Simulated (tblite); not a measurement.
# C2H3OSe+ (SMILES C[Se]C#[O+]): IPEA1-xTB

What is the energy change on altering one bond length of C2H3OSe+ at IPEA1-xTB? The job is set up through a Python script.

Program for the calculation: tblite 0.8.0.

9 further runs of the same task are left out: 9 set aside as unsound or not needed.

## (1) Starting point

C2H3OSe+: 7 atoms, total charge +1, spin state singlet. As SMILES, `C[Se]C#[O+]`. Geometry: a GFN2-xTB relaxation, a rough one for these elements and not checked as a minimum.

Bond lengths: C1–Se2 1.976 Å, Se2–C3 1.734 Å, C3–O4 1.131 Å, C1–H5 1.087 Å, C1–H6 1.089 Å, C1–H7 1.087 Å. Angles: C1–Se2–C3 97.5°, Se2–C3–O4 176.1°, Se2–C1–H5 109.9°, Se2–C1–H6 105.3°, Se2–C1–H7 109.9°, H5–C1–H6 109.9°, H5–C1–H7 111.8°, H6–C1–H7 109.9°.

## (2) Energy and forces at IPEA1-xTB

run.py

```python
# IPEA1-xTB energy and gradient
import json
import numpy as np
from tblite.interface import Calculator

symbols = ["C", "Se", "C", "O", "H", "H", "H"]
numbers = np.array([6, 34, 6, 8, 1, 1, 1])
positions = np.array([  # bohr
    [-1.411550, 1.217456, -0.497508],
    [1.449628, 0.886489, 1.878747],
    [2.473651, -2.071385, 0.909525],
    [3.243053, -3.994371, 0.380232],
    [-0.720553, 1.179510, -2.432437],
    [-2.248547, 3.052928, -0.088288],
    [-2.785683, -0.270609, -0.150271],
])

xtb = Calculator("IPEA1-xTB", numbers, positions, charge=1, uhf=0)
xtb.set("accuracy", 0.1)
xtb.add("spin-polarization", 1.0)
sp = xtb.singlepoint()

print(f"E(total): {sp.get('energy') * 2625.4996:.8f} kJ/mol")
eps = np.atleast_2d(sp.get("orbital-energies")) * 27.211386
occ = np.atleast_2d(sp.get("orbital-occupations"))
filled = occ.sum(axis=0) if eps.shape[0] == 1 else occ[0]
homo = np.nonzero(filled > 0.5)[0].max()
print(f"HOMO {eps[0, homo]:.4f} eV")
if homo + 1 < eps.shape[1]:
    print(f"LUMO {eps[0, homo + 1]:.4f} eV, gap {eps[0, homo + 1] - eps[0, homo]:.4f} eV")
mu = sp.get("dipole") * 2.541746
print(f"|mu|: {np.linalg.norm(mu):.4f} D, components " + " ".join(f"{c:.4f}" for c in mu))
q = sp.get("charges")
g = sp.get("gradient")
print("atom     charge      dE/dx        dE/dy        dE/dz   (Eh/bohr)")
for i, s in enumerate(symbols):
    print(f"{s:<2}{i + 1:<3} {q[i]:9.4f} {g[i, 0]:12.7f} {g[i, 1]:12.7f} {g[i, 2]:12.7f}")
print(f"gradient norm {np.linalg.norm(g):.6f} Eh/bohr")
out = {k: np.asarray(sp.get(k)).tolist() for k in ("energy", "gradient", "charges", "dipole", "orbital-energies", "orbital-occupations")}
out.update(symbols=symbols, positions=(positions * 0.529177210903).tolist())
json.dump(out, open("results.json", "w"))
```

The run is started by

```sh
$ python run.py
```

Log:

```text
------------------------------------------------------------
  cycle        total energy    energy error   density error
------------------------------------------------------------
      1     -13.98182422086  -1.4177343E+01   3.2604036E-01
      2     -14.02762250756  -4.5798287E-02   2.0759789E-01
      3     -14.13526284138  -1.0764033E-01   1.3723261E-01
      4     -14.18042923010  -4.5166389E-02   8.5760586E-02
      5     -14.21553254302  -3.5103313E-02   9.3274256E-03
      6     -14.21597458019  -4.4203717E-04   3.8754930E-03
      7     -14.21607750263  -1.0292244E-04   1.1854585E-03
      8     -14.21608577005  -8.2674160E-06   1.9450484E-04
      9     -14.21608584758  -7.7535509E-08   1.1873689E-05
     10     -14.21608584816  -5.8173732E-10   1.6487802E-06
------------------------------------------------------------

 total:                                   0.013 sec
E(total): -37324.32770792 kJ/mol
HOMO -17.7380 eV
LUMO -14.0289 eV, gap 3.7092 eV
|mu|: 2.5704 D, components 1.8710 0.1065 1.7592
atom     charge      dE/dx        dE/dy        dE/dz   (Eh/bohr)
C 1     -0.0061    0.0110390   -0.0040694    0.0074036
Se2      0.3377    0.0124715   -0.0308163   -0.0084053
C 3      0.2961   -0.0299896    0.0760940    0.0212056
O 4      0.0378    0.0183334   -0.0450103   -0.0119386
H 5      0.1091   -0.0021304    0.0012049   -0.0042724
H 6      0.1164   -0.0049886    0.0031565   -0.0024877
H 7      0.1091   -0.0047351   -0.0005594   -0.0015052
gradient norm 0.105372 Eh/bohr
```

Wall time 0.36 s (1 thread of Intel Xeon at 2.50GHz (Skylake/Cascade Lake), shared host).

## (3) The distorted shape

run.py

```python
"""IPEA1-xTB energy and gradient"""
import json
import numpy as np
from tblite.interface import Calculator
from tblite.interface import symbols_to_numbers

geometry = """
C     -0.165203     1.274242    -0.410277
Se     1.348867     1.099102     0.847183
C      1.890757    -0.466138     0.334293
O      2.297907    -1.483738     0.054203
H      0.200457     1.254162    -1.434197
H     -0.608123     2.245532    -0.193727
H     -1.474120    -0.143200    -0.079520
"""
lines = [l.split() for l in geometry.strip().splitlines()]
symbols = [l[0] for l in lines]
numbers = np.array(symbols_to_numbers(symbols))
positions = np.array([l[1:4] for l in lines], float) / 0.529177210903

calculator = Calculator("IPEA1-xTB", numbers, positions, charge=1, uhf=0)
calculator.set("accuracy", 0.1)
calculator.add("spin-polarization", 1.0)
wfn = calculator.singlepoint()

print(f"Energy: {wfn.get('energy') * 2625.4996:.8f} kJ/mol")
eps = np.atleast_2d(wfn.get("orbital-energies")) * 27.211386
occ = np.atleast_2d(wfn.get("orbital-occupations"))
filled = occ.sum(axis=0) if eps.shape[0] == 1 else occ[0]
homo = np.nonzero(filled > 0.5)[0].max()
print("  MO   occupation   energy/eV")
for i in range(max(0, homo - 4), min(eps.shape[1], homo + 5)):
    print(f"{i + 1:4d} {filled[i]:10.4f} {eps[0, i]:12.4f}")
mu = wfn.get("dipole") * 2.541746
print(f"|mu|: {np.linalg.norm(mu):.4f} D, components " + " ".join(f"{c:.4f}" for c in mu))
q = wfn.get("charges")
g = wfn.get("gradient")
print("atom     charge      dE/dx        dE/dy        dE/dz   (Eh/bohr)")
for i, s in enumerate(symbols):
    print(f"{s:<2}{i + 1:<3} {q[i]:9.4f} {g[i, 0]:12.7f} {g[i, 1]:12.7f} {g[i, 2]:12.7f}")
print(f"gradient norm {np.linalg.norm(g):.6f} Eh/bohr")
out = {k: np.asarray(wfn.get(k)).tolist() for k in ("energy", "gradient", "charges", "dipole", "orbital-energies", "orbital-occupations")}
out.update(symbols=symbols, positions=(positions * 0.529177210903).tolist())
json.dump(out, open("results.json", "w"))
```

The run is started by

```sh
$ python run.py
```

Log:

```text
------------------------------------------------------------
  cycle        total energy    energy error   density error
------------------------------------------------------------
      1     -13.76500425047  -1.3935604E+01   3.2879218E-01
      2     -13.56655342964   1.9845082E-01   2.4541970E-01
      3     -13.93571347925  -3.6916005E-01   1.7261878E-01
      4     -14.03617322176  -1.0045974E-01   4.4997508E-02
      5     -14.04179189497  -5.6186732E-03   9.0777344E-03
      6     -14.04246233665  -6.7044169E-04   4.4355915E-03
      7     -14.04256691394  -1.0457729E-04   1.9593722E-03
      8     -14.04258381744  -1.6903500E-05   6.9427037E-04
      9     -14.04258570807  -1.8906316E-06   1.0437138E-04
     10     -14.04258577244  -6.4369582E-08   1.6693205E-05
     11     -14.04258577404  -1.5970389E-09   2.3246586E-06
     12     -14.04258577406  -2.1406876E-11   2.8952561E-07
------------------------------------------------------------

 total:                                   0.015 sec
Energy: -36868.80333275 kJ/mol
  MO   occupation   energy/eV
   7     1.0000     -21.5573
   8     1.0000     -19.5124
   9     1.0000     -19.2758
  10     1.0000     -18.1985
  11     1.0000     -16.8381
  12     0.0000     -13.9716
  13     0.0000     -13.4419
  14     0.0000     -13.1204
  15     0.0000     -12.5342
|mu|: 5.6253 D, components 4.5385 3.1357 1.1016
atom     charge      dE/dx        dE/dy        dE/dz   (Eh/bohr)
C 1      0.0056    0.0363957    0.0410864   -0.0144295
Se2      0.3306    0.0278919   -0.0289488    0.0010086
C 3      0.2872   -0.0308504    0.0773859    0.0222317
O 4      0.0291    0.0196881   -0.0465575   -0.0126772
H 5      0.1010    0.0065837    0.0114564   -0.0072986
H 6      0.1063    0.0038829    0.0141629   -0.0050957
H 7      0.1403   -0.0635919   -0.0685853    0.0162606
gradient norm 0.156430 Eh/bohr
```

Run time: 0.35 s. Hardware: 1 thread of Intel Xeon at 2.50GHz (Skylake/Cascade Lake), shared host.

## (4) Outcome

Level: IPEA1-xTB.

| quantity | value |
| --- | --- |
| first shape: total energy | -14.21609 Eh |
| first shape: HOMO energy | -17.74 eV |
| first shape: LUMO energy | -14.03 eV |
| first shape: HOMO–LUMO gap | 3.71 eV |
| first shape: largest force on an atom | 4.345 eV/Å |
| distorted shape: total energy | -14.04259 Eh |
| distorted shape: HOMO energy | -16.84 eV |
| distorted shape: LUMO energy | -13.97 eV |
| distorted shape: HOMO–LUMO gap | 2.87 eV |
| distorted shape: largest force on an atom | 4.882 eV/Å |
| energy change with the C1–H7 bond stretched from 1.087 to 1.957 Å | 4.721 eV |

With the C1–H7 bond stretched from 1.087 to 1.957 Å the energy rises by 4.72 eV (109 kcal/mol). The first shape isn't relaxed at this level, so the change isn't measured from a minimum. The largest force (first shape) is 4.34 eV/Å: the shape isn't a stationary point for this species at this level. Mulliken charges (first shape) run from -0.01 on C1 to +0.34 on Se2.
